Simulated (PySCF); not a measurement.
# GeH₄: NMR shieldings, spin-spin couplings, relativistic core levels, part 2 of 2

PySCF 2.14.0. Atoms count from 0.

## Step 6: NMR shieldings: PBE0/pcJ-1 Ge:dyall-v2z, spin-free

Job settings and geometry (Å):

```
{"job": {"kind": "hnmr", "xc": "PBE0", "basis": {"default": "pcJ-1", "Ge": "dyall-v2z"}, "rel": "sf"}, "charge": 0, "multiplicity": 1}
Ge     0.072252     0.224090    -0.171857
H     -0.567639    -0.652652    -1.260070
H      0.622858    -0.672024     0.949102
H     -0.986123     1.176079     0.408207
H      1.219138     1.044893    -0.782757
```

Method: PBE0/pcJ-1 Ge:dyall-v2z GIAO NMR shielding, spin-free X2C, Gaussian nuclei, gas phase.

What it wrote:

```text
spin-free SCF
coarse grid: 17304 points
cycle   1  E = -2100.9442625258  dE = -2.566e-01  |g| = 3.731e-01  |ddm| = 1.465e+00
cycle   2  E = -2100.9398361369  dE =  4.426e-03  |g| = 4.962e-01  |ddm| = 1.971e-01
cycle   3  E = -2100.9511780900  dE = -1.134e-02  |g| = 1.341e-02  |ddm| = 1.026e-01
cycle   4  E = -2100.9511826267  dE = -4.537e-06  |g| = 5.160e-03  |ddm| = 7.691e-03
cycle   5  E = -2100.9511849283  dE = -2.302e-06  |g| = 5.452e-04  |ddm| = 3.152e-03
final grid: 34528 points
cycle   6  E = -2100.9513048238  dE = -6.733e-08  |g| = 9.882e-04  |ddm| = 1.025e-03
cycle   7  E = -2100.9513047857  dE =  3.817e-08  |g| = 1.369e-03  |ddm| = 8.243e-04
cycle   8  E = -2100.9513048879  dE = -1.022e-07  |g| = 5.837e-05  |ddm| = 3.532e-04
cycle   9  E = -2100.9513048882  dE = -3.347e-10  |g| = 3.670e-05  |ddm| = 8.543e-05
converged SCF energy = -2100.9513048882
check of the scalar solution
cycle   1  E = -2100.9513048882  dE = -2.101e+03  |FDS-SDF| = 3.670e-05
cycle   2  E = -2100.9513048882  dE = -3.183e-11  |FDS-SDF| = 5.626e-05
converged, E = -2100.9513048882

Field gradients (au) and densities at the nuclei (bohr^-3)
atom        Vxx        Vyy        Vzz        centre      nuclear mean
  0 Ge    -0.0003    -0.0014     0.0017      29253.656      29224.280
  1 H     -0.0680    -0.0681     0.1361          0.407          0.407
  2 H     -0.0680    -0.0680     0.1360          0.407          0.407
  3 H     -0.0680    -0.0680     0.1360          0.407          0.407
  4 H     -0.0681    -0.0681     0.1361          0.407          0.407
without picture change
  0 Ge                           0.0018                     45024.147

Core orbital energies (eV)
atom   shell        mean    spread
  0 Ge 1s       -11006.067   0.000
  0 Ge 2s        -1390.839   0.000
  0 Ge 3s         -176.264   0.000
  0 Ge 4s          -15.996   0.000
  0 Ge 2p        -1214.191   0.000
  0 Ge 3p         -121.739   0.000
  0 Ge 3d          -32.521   0.080

Shielding tensors (ppm)
atom      isotropic    diamagn.    paramagn.     s11        s22        s33       span
  0 Ge     1676.79     2767.45    -1090.66    1676.52    1676.70    1677.14       0.62
  1 H        27.50       27.91       -0.41      22.03      22.04      38.43      16.40
  2 H        27.50       27.98       -0.48      22.03      22.04      38.43      16.39
  3 H        27.50       27.88       -0.38      22.03      22.04      38.43      16.39
  4 H        27.50       27.80       -0.30      22.03      22.04      38.43      16.40
```

Run time: 5.1 s. Hardware: 1 thread of Arm Neoverse V1, shared host; peak memory 0.59 GiB.

## Step 7: NMR shieldings: PBE0/pcJ-1 Ge:dyall-v2z, non-relativistic

Job settings and geometry (Å):

```
{"job": {"kind": "hnmr", "xc": "PBE0", "basis": {"default": "pcJ-1", "Ge": "dyall-v2z"}, "rel": "nr"}, "charge": 0, "multiplicity": 1}
Ge     0.072252     0.224090    -0.171857
H     -0.567639    -0.652652    -1.260070
H      0.622858    -0.672024     0.949102
H     -0.986123     1.176079     0.408207
H      1.219138     1.044893    -0.782757
```

Method: PBE0/pcJ-1 Ge:dyall-v2z GIAO NMR shielding, non-relativistic, Gaussian nuclei, gas phase.

What it wrote:

```text
non-relativistic SCF
coarse grid: 17304 points
cycle   1  E = -2079.0930696755  dE = -1.309e+01  |g| = 1.805e+00  |ddm| = 1.512e+00
cycle   2  E = -2079.0687831214  dE =  2.429e-02  |g| = 1.265e+00  |ddm| = 3.704e-01
cycle   3  E = -2079.1210052286  dE = -5.222e-02  |g| = 5.118e-01  |ddm| = 3.202e-01
cycle   4  E = -2079.1327526579  dE = -1.175e-02  |g| = 2.214e-02  |ddm| = 1.032e-01
cycle   5  E = -2079.1327820494  dE = -2.939e-05  |g| = 1.657e-03  |ddm| = 8.263e-03
cycle   6  E = -2079.1327824573  dE = -4.078e-07  |g| = 2.842e-04  |ddm| = 1.559e-03
final grid: 34528 points
cycle   7  E = -2079.1327874386  dE = -4.745e-09  |g| = 4.365e-04  |ddm| = 5.424e-04
cycle   8  E = -2079.1327874301  dE =  8.481e-09  |g| = 6.802e-04  |ddm| = 4.241e-04
cycle   9  E = -2079.1327874555  dE = -2.540e-08  |g| = 3.925e-05  |ddm| = 1.660e-04
cycle  10  E = -2079.1327874559  dE = -3.447e-10  |g| = 7.741e-07  |ddm| = 3.972e-05
converged SCF energy = -2079.1327874559
check of the scalar solution
cycle   1  E = -2079.1327874559  dE = -2.079e+03  |FDS-SDF| = 7.741e-07
cycle   2  E = -2079.1327874559  dE = -3.638e-12  |FDS-SDF| = 1.159e-06
converged, E = -2079.1327874559

Field gradients (au) and densities at the nuclei (bohr^-3)
atom        Vxx        Vyy        Vzz        centre      nuclear mean
  0 Ge    -0.0003    -0.0014     0.0017      22239.659      22225.812
  1 H     -0.0698    -0.0698     0.1395          0.409          0.409
  2 H     -0.0697    -0.0697     0.1395          0.409          0.409
  3 H     -0.0697    -0.0697     0.1394          0.409          0.409
  4 H     -0.0698    -0.0698     0.1395          0.409          0.409

Core orbital energies (eV)
atom   shell        mean    spread
  0 Ge 1s       -10858.082   0.000
  0 Ge 2s        -1356.955   0.000
  0 Ge 3s         -170.704   0.000
  0 Ge 4s          -15.755   0.000
  0 Ge 2p        -1206.694   0.000
  0 Ge 3p         -120.494   0.000
  0 Ge 3d          -33.344   0.076

Shielding tensors (ppm)
atom      isotropic    diamagn.    paramagn.     s11        s22        s33       span
  0 Ge     1671.90     2757.15    -1085.24    1671.64    1671.82    1672.25       0.61
  1 H        27.67       28.11       -0.44      22.22      22.22      38.57      16.35
  2 H        27.67       28.18       -0.51      22.22      22.22      38.56      16.34
  3 H        27.67       28.09       -0.42      22.22      22.22      38.56      16.34
  4 H        27.67       28.01       -0.34      22.22      22.22      38.57      16.35
```

Run time: 4.6 s. Hardware: 1 thread of Arm Neoverse V1, shared host; peak memory 0.59 GiB.

## Step 8: Spin-spin couplings: PBE0/pcJ-1 Ge:dyall-v2z, non-relativistic

Job settings and geometry (Å):

```
{"job": {"kind": "hj", "xc": "PBE0", "basis": {"default": "pcJ-1", "Ge": "dyall-v2z"}, "rel": "nr", "atoms": [0]}, "charge": 0, "multiplicity": 1}
Ge     0.072252     0.224090    -0.171857
H     -0.567639    -0.652652    -1.260070
H      0.622858    -0.672024     0.949102
H     -0.986123     1.176079     0.408207
H      1.219138     1.044893    -0.782757
```

With the program's defaults for keys left out, this is: PBE0/pcJ-1 Ge:dyall-v2z indirect spin-spin coupling, non-relativistic, Gaussian nuclei, gas phase.

What it wrote:

```text
non-relativistic SCF
coarse grid: 17304 points
cycle   1  E = -2079.0930696755  dE = -1.309e+01  |g| = 1.805e+00  |ddm| = 1.512e+00
cycle   2  E = -2079.0687831214  dE =  2.429e-02  |g| = 1.265e+00  |ddm| = 3.704e-01
cycle   3  E = -2079.1210052286  dE = -5.222e-02  |g| = 5.118e-01  |ddm| = 3.202e-01
cycle   4  E = -2079.1327526579  dE = -1.175e-02  |g| = 2.214e-02  |ddm| = 1.032e-01
cycle   5  E = -2079.1327820494  dE = -2.939e-05  |g| = 1.657e-03  |ddm| = 8.263e-03
cycle   6  E = -2079.1327824573  dE = -4.078e-07  |g| = 2.842e-04  |ddm| = 1.559e-03
final grid: 34528 points
cycle   7  E = -2079.1327874386  dE = -4.745e-09  |g| = 4.365e-04  |ddm| = 5.424e-04
cycle   8  E = -2079.1327874301  dE =  8.481e-09  |g| = 6.802e-04  |ddm| = 4.241e-04
cycle   9  E = -2079.1327874555  dE = -2.540e-08  |g| = 3.925e-05  |ddm| = 1.660e-04
cycle  10  E = -2079.1327874559  dE = -3.447e-10  |g| = 7.741e-07  |ddm| = 3.972e-05
converged SCF energy = -2079.1327874559
two-component SCF
cycle   1  E = -2079.1327874559  dE = -2.079e+03  |FDS-SDF| = 7.741e-07
cycle   2  E = -2079.1327874559  dE = -1.410e-11  |FDS-SDF| = 1.159e-06
converged, E = -2079.1327874559

Indirect spin-spin couplings
  i        j     bonds      J/Hz   K/1e19 T2/J   anisotropy/Hz
  0  73Ge   1   1H    1      -85.48      203.40       -14.8
  0  73Ge   2   1H    1      -85.41      203.22       -14.8
  0  73Ge   3   1H    1      -85.41      203.22       -14.8
  0  73Ge   4   1H    1      -85.50      203.43       -14.8
```

Wall time 8.4 s (1 thread of Arm Neoverse V1, shared host); peak memory 0.5 GiB.

## Step 9: Shieldings side by side

| run | Ge0 | H4 | H3 | H1 | H2 | time |
| --- | --- | --- | --- | --- | --- | --- |
| step 3, PBE0/pcJ-1 Ge:dyall-v2z, spin–orbit | 1868.2 | 27.8 | 27.8 | 27.8 | 27.8 | 16 s |
| step 6, PBE0/pcJ-1 Ge:dyall-v2z, spin-free | 1676.8 | 27.5 | 27.5 | 27.5 | 27.5 | 5.1 s |
| step 7, PBE0/pcJ-1 Ge:dyall-v2z, non-relativistic | 1671.9 | 27.7 | 27.7 | 27.7 | 27.7 | 4.6 s |

## Step 10: Results

What follows sums up all 2 parts.

```
                                                                     quantity                                               value
                                                                  point group                                    Td (approximate)
                                         rotational constants (main isotopes)                             79.62, 79.60, 79.56 GHz
energy from spin-orbit coupling (step 3, PBE0/pcJ-1 Ge:dyall-v2z, spin–orbit)                                          -0.0430 Eh
                     shieldings (step 3, PBE0/pcJ-1 Ge:dyall-v2z, spin–orbit)  Ge0 1868.2, H1 27.8, H2 27.8, H3 27.8, H4 27.8 ppm
   potential on the surface of density 0.002 e/bohr³, 1st and 99th percentile                                   0.10 V and 0.98 V
energy from spin-orbit coupling (step 4, PBE0/pcJ-1 Ge:dyall-v2z, spin–orbit)                                          -0.0430 Eh
       largest reduced coupling (step 4, PBE0/pcJ-1 Ge:dyall-v2z, spin–orbit)             Ge0–H4: J = -94.3 Hz, K = 224·10¹⁹ T²/J
       Ge0 2p3/2 binding energy (step 5, PBE0/pcJ-1 Ge:dyall-v2z, spin–orbit)                          1221.0 eV, 2p1/2 1252.7 eV
energy from spin-orbit coupling (step 5, PBE0/pcJ-1 Ge:dyall-v2z, spin–orbit)                                          -0.0430 Eh
                      shieldings (step 6, PBE0/pcJ-1 Ge:dyall-v2z, spin-free)  Ge0 1676.8, H1 27.5, H2 27.5, H3 27.5, H4 27.5 ppm
               shieldings (step 7, PBE0/pcJ-1 Ge:dyall-v2z, non-relativistic)  Ge0 1671.9, H1 27.7, H2 27.7, H3 27.7, H4 27.7 ppm
 largest reduced coupling (step 8, PBE0/pcJ-1 Ge:dyall-v2z, non-relativistic)             Ge0–H4: J = -85.5 Hz, K = 203·10¹⁹ T²/J
```

What this shows: The start of the PBE0/def2-SVP relaxation was shaken at random by about 0.01 Å, so part of the energy gained, and of the first lengths quoted, undoes that. Relaxing lowered the energy by 0.165 eV in 3 steps; the close pair that moved most is Ge0–H2, from 1.445 to 1.537 Å. No frequency check was run at this level, so the end point may be a saddle. Ge0 moves most between the runs, by 196 ppm; the labels say what changes from run to run.
